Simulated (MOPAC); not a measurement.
# C2H7NOSn (SMILES [H]/N=[CH]\[SnH2][O]C): PM6

Aim: the vertical ionisation energy of C2H7NOSn at PM6, from 2 runs. 

The results are computed with MOPAC 23.2.5.

6 further runs of the same task are left out: 6 set aside as unsound or not needed.

### 1 The system as given

C2H7NOSn has 12 atoms, charge 0, and is taken as a singlet. SMILES: `[H]/N=[CH]\[SnH2][O]C`. Geometry: optimised at PM6. This is one conformer, not always the lowest.

Bond lengths: C1–O2 1.411 Å, O2–Sn3 2.051 Å, Sn3–C4 2.179 Å, C4–N5 1.274 Å, C1–H6 1.096 Å, C1–H7 1.096 Å, C1–H8 1.101 Å, Sn3–H9 1.687 Å, Sn3–H10 1.688 Å, C4–H11 1.096 Å, N5–H12 1.020 Å. Some angles: C1–O2–Sn3 117.6°, O2–Sn3–C4 100.8°, Sn3–C4–N5 129.1°, O2–C1–H6 111.2°, O2–C1–H7 111.2°, O2–C1–H8 104.3°, O2–Sn3–H9 102.4°, O2–Sn3–H10 107.2°, C4–Sn3–H9 112.1°, C4–Sn3–H10 111.1°.

### 2 Vibrational wavenumbers at PM6

Input file input.mop:

```
FORCE THERMO(200,600,200) PM6 AUX(PRECISION=6) T=10M THREADS=1
C2H7NOSn, PM6
C[O][SnH2][CH]=N
C     -1.802569 1     0.548840 1     0.001104 1
O     -0.891188 1    -0.144076 1    -0.824001 1
Sn     0.639948 1    -1.156575 1     0.090619 1
C      1.962250 1     0.492610 1     0.620536 1
N      1.927757 1     1.705729 1     0.232585 1
H     -1.299409 1     1.336466 1     0.572995 1
H     -2.334670 1    -0.138798 1     0.667643 1
H     -2.516261 1     1.003840 1    -0.702777 1
H      1.261323 1    -2.090185 1    -1.169724 1
H      0.000537 1    -1.889483 1     1.470636 1
H      2.749111 1     0.192035 1     1.322448 1
H      1.199737 1     1.992918 1    -0.422342 1
```

On the command line:

```bash
$ mopac input.mop
```

input.out:

```text
MOPAC v23.2.5
PM6 CALCULATION RESULTS
[...]
           Empirical Formula: C2 H7 N O Sn  =    12 atoms
      MOLECULAR POINT GROUP   :   C1
[...]
 DIPOLE           X         Y         Z       TOTAL
 POINT-CHG.     0.555     3.220     2.683     4.228
 HYBRID        -0.232    -0.892     0.285     0.964
 SUM            0.323     2.329     2.969     3.787
          GRADIENT NORM =   0.01580
[...]
          ZERO POINT ENERGY      51.383 KCAL/MOL
[...]
 FREQUENCY            49.90         C  1 -- O  2         +20.5% (999.0%)      0.0%
[...]
 FREQUENCY            75.61         C  4 -- N  5         +22.8% (471.2%)      0.0%
[...]
 FREQUENCY          2671.24         C  1 -- H  8         +56.4% ( 77.6%)     99.6%
[...]
 FREQUENCY          2705.66         C  4 -- H 11         +93.4% ( 97.8%)     99.6%
[...]
 FREQUENCY          2751.94         C  1 -- H  8         +42.7% ( 62.9%)     97.5%
[...]
 FREQUENCY          2778.65         N  5 -- H 12         +94.2% ( 97.6%)     99.2%
[...]
   TEMP. (K)   PARTITION FUNCTION   H.O.F.    ENTHALPY  HEAT CAPACITY ENTROPY
                                   KCAL/MOL   CAL/MOLE    CAL/K/MOL  CAL/K/MOL
 298.00  VIB.     0.2575D+03                  3392.6487    21.0378    22.4159
         ROT.     0.2698D+06                   888.2803     2.9808    27.8316
         INT.     0.6948D+08                  4280.9290    24.0186    50.2475
         TRA.     0.2330D+28                  1480.4672     4.9680    41.4641
         TOT.                       15.817    5761.3962    28.9866    91.7116
 200.00  VIB.     0.3720D+02                  1613.5467    15.1593    15.2543
         ROT.     0.1483D+06                   596.1613     2.9808    26.6429
[...]
           FORCE CONSTANT IN CARTESIAN COORDINATES (Millidynes/A)
    ATOM   CHEMICAL       X               Y               Z
   NUMBER   SYMBOL  FORCE CONSTANT  FORCE CONSTANT  FORCE CONSTANT
      1       C        6.921212        6.278628        6.083795
      2       O        6.627091        2.286459        0.608802
      3      Sn        5.542577        3.806223        4.329203
      4       C        2.855582        8.290397        9.043702
      5       N        2.176805        8.339744        8.364845
      6       H        1.261184        1.217560        2.889152
      7       H        1.259694        1.209707        2.898157
      8       H        1.031076        3.813886        0.533304
      9       H        3.281450        0.394661        0.323951
     10       H        1.075173        1.428479        1.480256
[...]
 * JOB ENDED NORMALLY *
[...]
```

Wall time 0.12 s (1 thread of Intel Xeon 6975P-C (Granite Rapids), shared host).

### 3 The doublet cation: a single-point energy at PM6

Input file job.mop:

```
PM6 UHF CHARGE=1 DOUBLET DISP 1SCF AUX(PRECISION=9) THREADS=1
PM6 energy

C -1.802569 1 0.548840 1 0.001104 1
O -0.891188 1 -0.144076 1 -0.824001 1
Sn 0.639948 1 -1.156575 1 0.090619 1
C 1.962250 1 0.492610 1 0.620536 1
N 1.927757 1 1.705729 1 0.232585 1
H -1.299409 1 1.336466 1 0.572995 1
H -2.334670 1 -0.138798 1 0.667643 1
H -2.516261 1 1.003840 1 -0.702777 1
H 1.261323 1 -2.090185 1 -1.169724 1
H 0.000537 1 -1.889483 1 1.470636 1
H 2.749111 1 0.192035 1 1.322448 1
H 1.199737 1 1.992918 1 -0.422342 1
```

On the command line:

```bash
$ mopac job.mop
```

job.out, shortened:

```text
MOPAC v23.2.5
PM6 CALCULATION RESULTS
[...]
           Empirical Formula: C2 H7 N O Sn  =    12 atoms
      MOLECULAR POINT GROUP   :   C1
[...]
     SCF FIELD WAS ACHIEVED
[...]
                              SUM =        208.63902 KCAL/MOL = FINAL HEAT OF FORMATION
          TOTAL ENERGY            =       -874.75273 EV
          ELECTRONIC ENERGY       =      -2919.39811 EV
          CORE-CORE REPULSION     =       2044.64538 EV
          COSMO AREA              =        141.15 SQUARE ANGSTROMS
          COSMO VOLUME            =        136.60 CUBIC ANGSTROMS
          IONIZATION POTENTIAL    =         14.146006 EV
          ALPHA SOMO LUMO (EV)    =        -14.282 -5.845
          BETA  SOMO LUMO (EV)    =        -14.146 -7.859
          NO. OF ALPHA ELECTRONS  =         15
          NO. OF BETA  ELECTRONS  =         14
          MOLECULAR WEIGHT        =        179.7734         POINT GROUP:  C1
[...]
                             CARTESIAN COORDINATES
   1    C       -1.802569000     0.548840000     0.001104000
[...]
              NET ATOMIC CHARGES AND DIPOLE CONTRIBUTIONS
  ATOM NO.   TYPE          CHARGE      No. of ELECS.   s-Pop       p-Pop
    1          C          -0.167662        4.1677     1.08951     3.07815
    2          O          -0.640544        6.6405     1.85207     4.78847
    3         Sn           1.020181        2.9798     1.24019     1.73963
    4          C          -0.273862        4.2739     1.26020     3.01366
    5          N           0.079220        4.9208     1.54934     3.37144
    6          H           0.103760        0.8962     0.89624
    7          H           0.135923        0.8641     0.86408
    8          H           0.178760        0.8212     0.82124
    9          H           0.018391        0.9816     0.98161
   10          H           0.001355        0.9986     0.99864
   11          H           0.245425        0.7546     0.75457
   12          H           0.299053        0.7009     0.70095
 DIPOLE           X         Y         Z       TOTAL
 POINT-CHG.     3.829     1.410     2.959     5.040
 HYBRID         0.313     1.249    -0.096     1.291
 SUM            4.142     2.659     2.862     5.694
[...]
                    (S**2)  =    0.796962
[...]
 * JOB ENDED NORMALLY *
[...]
```

Wall time 0.04 s (1 thread of Intel Xeon 6975P-C (Granite Rapids), shared host).

### 4 Summary of results

Level: PM6.

```
                                          quantity           value
                     run 2, PM6: heat of formation   15.8 kcal/mol
            run 2, PM6: lowest harmonic wavenumber         50 cm⁻¹
           run 2, PM6: highest harmonic wavenumber       2779 cm⁻¹
                     run 2, PM6: zero-point energy    215.0 kJ/mol
                      doublet cation: total energy    -32.14657 Eh
        doublet cation: HOMO energy (over α and β)       -14.15 eV
        doublet cation: LUMO energy (over α and β)        -7.86 eV
                 doublet cation: heat of formation  208.6 kcal/mol
                              doublet cation: ⟨S²⟩           0.797
vertical ionisation energy (to the doublet cation)        8.362 eV
```

Removing an electron at fixed nuclei costs 8.36 eV (807 kJ/mol). All 30 modes (run 2, PM6) are real, so the shape is a minimum at this level.
